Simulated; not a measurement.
# Monolayer GaPH2 (chair type, a generated structure): simulated STM, part 3 of 3

The task: relax monolayer GaPH2 (chair type, a generated structure) and compute the vacuum tail of its states by energy, as an STM tip samples it.

DFT PBE+D3(BJ), scalar-relativistic, plane waves, PAW. The steps go on from the part before.

## 8. Outcome

The summary covers parts 1 to 3.

| quantity | value |
| --- | --- |
| vacuum level over zero bias, top face | 4.95 eV |
| gap of the slab on its mesh | 2.50 eV |
| corrugation at −1.50 V, tip 3.0 Å up | 11 pm |
| corrugation at +1.85 V, tip 4.5 Å up | 11 pm |

What this shows: At −1.50 V the brightest spots lie over the top H atoms; the darkest points are over the P atoms about 2.3 Å below the slab's top atoms. At +1.85 V the brightest spots lie over the top H atoms, with weaker maxima over hollow sites; the darkest points are over the P atoms about 2.3 Å below the slab's top atoms. A real tip's own states and forces would change the contrast.

The gaps are Kohn-Sham values of a semilocal functional, not quasiparticle or optical gaps. Such gaps usually fall short of the measured ones.

Time and hardware: 3 timed runs behind this (inputs of 4 atoms) needed 20 s to 2.5 min of wall time each, on one thread of AMD EPYC 7R43 (Zen 3). For example: PBE+D3(BJ) relaxation, 20 s. The hosts were shared with other jobs. The program was a development build.
